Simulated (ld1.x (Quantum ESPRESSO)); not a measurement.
# Cr: generating and testing a PAW potential

Task: generate the file, and judge it by its errors in other configurations, its logarithmic derivatives, its ghosts and its cutoff.

Method: ld1.x (Quantum ESPRESSO) 7.5, PBE, scalar-relativistic.

## (1) The atom and the settings

The settings as typed:

```
element                 : chromium (Cr, Z = 24)
type                    : PAW
frozen core             : [Ar]
valence charge          : 6
reference configuration : 3d5 4s0.5 4p0 (charge +0.5)
partial waves           : 4s (bound): rcut 2.40, rcutus 2.90 bohr; 4s channel at 1.05 Ry: rcut 2.40, rcutus 2.90 bohr; 4p (bound, empty): rcut 3.00, rcutus 3.65 bohr; 4p channel at 0.7 Ry: rcut 3.00, rcutus 3.65 bohr; 3d (bound): rcut 1.25, rcutus 1.50 bohr; 3d channel at 2.55 Ry: rcut 1.25, rcutus 1.50 bohr
local potential         : all-electron potential smoothed inside 1.35 bohr (lloc = -1)
core correction         : Bessel-smoothed model core inside 0.90 bohr
augmentation charge     : BESSEL, radius 1.00 bohr
```

## (2) Generating the potential

Contents of Cr.in:

```
 &input
   title='Cr', zed=24., rel=1, dft='PBE', iswitch=3,
   config='[Ar] 3d5 4s0.5 4p0',
   nld=3, rlderiv=3.95, eminld=-3.0, emaxld=5.0, deld=0.02
 /
 &inputp
   pseudotype=3, lpaw=.true., tm=.true., lloc=-1, rcloc=1.35,
   nlcc=.true., new_core_ps=.true., rcore=0.90,
   which_augfun='BESSEL', rmatch_augfun=1.00,
   file_pseudopw='Cr.UPF', file_wfcaegen='ae.wfc', file_wfcncgen='nc.wfc', file_beta='beta', file_chi='chi', file_wfcusgen='us.wfc'
 /
6
4S  1  0   0.50   0.00  2.40  2.90  0.0
4S  1  0   0.00   1.05  2.40  2.90  0.0
4P  2  1   0.00   0.00  3.00  3.65  0.0
4P  2  1   0.00   0.70  3.00  3.65  0.0
3D  3  2   5.00   0.00  1.25  1.50  0.0
3D  3  2   0.00   2.55  1.25  1.50  0.0
 &test
   configts(1)='3d5 4s0.5 4p0'
 /
```

On the command line:

```console
$ ld1.x < Cr.in > Cr.out
```

Output in Cr.out (without the banner and most projector matrices):

```text
     Program LD1 v.7.5
     --------------------------- All-electron run ----------------------------

     Cr
     scalar relativistic calculation

     atomic number is 24.00
     dft =PBE   lsd =0 sic =0 latt =0  beta=0.20 tr2=1.0E-14
     Exchange-correlation= PBE
                           (   1   4   3   4   0   0   0)
     mesh =1183 r(mesh) =  99.18097 a.u. xmin = -7.00 dx = 0.01250
     1 Ry =  13.60569312 eV, c = 137.03599908

     n l     nl                  e(Ry)          e(Ha)          e(eV)
     1 0     1S 1( 2.00)      -432.4861      -216.2431     -5884.2736
     2 0     2S 1( 2.00)       -49.2685       -24.6342      -670.3316
     2 1     2P 1( 6.00)       -41.4455       -20.7228      -563.8950
     3 0     3S 1( 2.00)        -5.6799        -2.8400       -77.2791
     3 1     3P 1( 6.00)        -3.5832        -1.7916       -48.7518
     3 2     3D 1( 5.00)        -0.4561        -0.2280        -6.2053
     4 0     4S 1( 0.50)        -0.5044        -0.2522        -6.8632
     4 1     4P 1( 0.00)        -0.2469        -0.1234        -3.3588

     final scf error:  6.8E-16 reached in  36 iterations

     Etot =   -2100.859459 Ry,   -1050.429729 Ha,  -28583.649091 eV

     Ekin =    2122.134540 Ry,    1061.067270 Ha,   28873.111315 eV
     Encl =   -5007.956735 Ry,   -2503.978368 Ha,  -68136.722510 eV
     Eh   =     882.068440 Ry,     441.034220 Ha,   12001.152511 eV
     Exc  =     -97.105704 Ry,     -48.552852 Ha,   -1321.190407 eV

     normalization and overlap integrals

     s(1S/1S) =  1.000000  <r> =   0.0636  <r2> =    0.0054  r(max) =   0.0417
     s(2S/2S) =  1.000000  <r> =   0.2931  <r2> =    0.1015  r(max) =   0.2428
     s(2P/2P) =  1.000000  <r> =   0.2598  <r2> =    0.0831  r(max) =   0.1988
     s(3S/3S) =  1.000000  <r> =   0.9026  <r2> =    0.9416  r(max) =   0.7764
     s(3P/3P) =  1.000000  <r> =   0.9671  <r2> =    1.1061  r(max) =   0.7961
     s(3D/3D) =  1.000000  <r> =   1.4631  <r2> =    2.9948  r(max) =   0.8369
     s(4S/4S) =  1.000000  <r> =   3.2367  <r2> =   12.0994  r(max) =   2.6763
     s(4P/4P) =  1.000000  <r> =   4.4007  <r2> =   22.6075  r(max) =   3.5235

     ------------------------ End of All-electron run ------------------------

     --------------------- Generating PAW atomic setup --------------------

      Generating local potential from pseudized AE potential:
      Matching radius rcloc =   1.3500

      Local pseudo, rcloc= 1.346 Estimated cut-off energy=    13.58 Ry

      Computing core charge for nlcc:

       r > 0.90 : true rho core
      Core charge pseudized with two Bessel functions
      Integrated core pseudo-charge :   9.74
      Wfc-us  4S rcutus= 2.921  Estimated cut-off energy=     5.35 Ry
      Wfc-us  4S rcutus= 2.921  Estimated cut-off energy=     9.60 Ry
      Wfc-us  4P rcutus= 3.658  Estimated cut-off energy=     5.62 Ry
      Wfc-us  4P rcutus= 3.658  Estimated cut-off energy=     9.17 Ry
      Wfc-us  3D rcutus= 1.487  Estimated cut-off energy=    51.63 Ry
      Wfc-us  3D rcutus= 1.487  Estimated cut-off energy=    91.49 Ry

     Required augmentation: BESSEL   radius:    1.000000
     Suggested rho cutoff for augmentation:  97.43 Ry

     Estimated PAW energy = -108.965510 Ryd

     The PAW screened D coefficients
     1.12368     1.26593     0.00000     0.00000     0.00000     0.00000
     1.26593     1.47678     0.00000     0.00000     0.00000     0.00000
     0.00000     0.00000     0.20214     0.26712     0.00000     0.00000
     0.00000     0.00000     0.26712     0.37033     0.00000     0.00000
     0.00000     0.00000     0.00000     0.00000    -1.06039    -0.82141
     0.00000     0.00000     0.00000     0.00000    -0.82141    -1.97980

     The PAW descreened D coefficients (US)
    -1.31299    -1.33815     0.00000     0.00000     0.00000     0.00000
    -1.33815    -1.35422     0.00000     0.00000     0.00000     0.00000
     0.00000     0.00000    -0.65983    -0.79400     0.00000     0.00000
     0.00000     0.00000    -0.79400    -1.00667     0.00000     0.00000
     0.00000     0.00000     0.00000     0.00000     2.46075     0.72776
     0.00000     0.00000     0.00000     0.00000     0.72776    -2.10558

     ------------------- End of pseudopotential generation -------------------

     [... the all-electron block is printed once more ...]


     Computing logarithmic derivative in   3.96782
     Computing logarithmic derivative in   3.96782
     Computing the partial wave expansion
     R is outside the sphere for l=    0 j= 0.00
     R is outside the sphere for l=    0 j= 0.00
     R is outside the sphere for l=    1 j= 0.00
     R is outside the sphere for l=    1 j= 0.00
     R is outside the sphere for l=    2 j= 0.00
     R is outside the sphere for l=    2 j= 0.00

     ---------------------- Testing the pseudopotential ----------------------

     Cr
     scalar relativistic calculation

     atomic number is 24.00   valence charge is  6.00
     dft = SLA  PW   PBX  PBC   lsd =0 sic =0 latt =0  beta=0.20 tr2=1.0E-14
     mesh =1183 r(mesh) =  99.18097 xmin = -7.00 dx = 0.01250

     n l     nl             e AE (Ry)        e PS (Ry)    De AE-PS (Ry)
     3 2     3D   1( 5.00)       -0.45608       -0.45609        0.00000
     1 0     4S   1( 0.50)       -0.50443       -0.50444        0.00000
     2 1     4P   1( 0.00)       -0.24687       -0.24687        0.00000

     eps = 1.4E-15  iter =  4

     Etot =   -2100.859459 Ry,   -1050.429729 Ha,  -28583.649091 eV
     Etotps =  -108.965515 Ry,     -54.482757 Ha,   -1482.551353 eV

     Ekin =      48.628989 Ry,      24.314495 Ha,     661.631102 eV
     Encl =     -78.657612 Ry,     -39.328806 Ha,   -1070.191327 eV
     Ehrt =      18.168808 Ry,       9.084404 Ha,     247.199222 eV
     Ecxc =     -97.105700 Ry,     -48.552850 Ha,   -1321.190349 eV
     (Ecc =     -16.550449 Ry,      -8.275224 Ha,    -225.180324 eV)

     ---------------------- End of pseudopotential test ----------------------
```

It took 2.6 s on 1 thread of Neoverse-N1, shared host. (Generation and the later configuration tests together.)

Partial waves on a coarse radial grid (AE all-electron, PS pseudo):

```csv
r (bohr),3d AE,3d PS
0.182,0.1626,0.0156
0.365,0.4832,0.1104
0.548,0.7027,0.2995
0.730,0.7967,0.5198
0.912,0.8051,0.6836
1.095,0.7688,0.7418
1.277,0.7137,0.7130
1.460,0.6529,0.6529
1.642,0.5933,0.5933
1.825,0.5370,0.5370
2.007,0.4856,0.4856
2.190,0.4387,0.4387
2.372,0.3965,0.3965
2.555,0.3582,0.3582
2.738,0.3235,0.3235
2.920,0.2924,0.2924
3.102,0.2642,0.2642
3.285,0.2385,0.2385
3.468,0.2152,0.2152
3.650,0.1942,0.1942
3.832,0.1752,0.1752
4.015,0.1579,0.1579
4.198,0.1423,0.1423
4.380,0.1283,0.1283
4.562,0.1156,0.1156
4.745,0.1040,0.1040
```

(Part 1 of 2 ends here.)
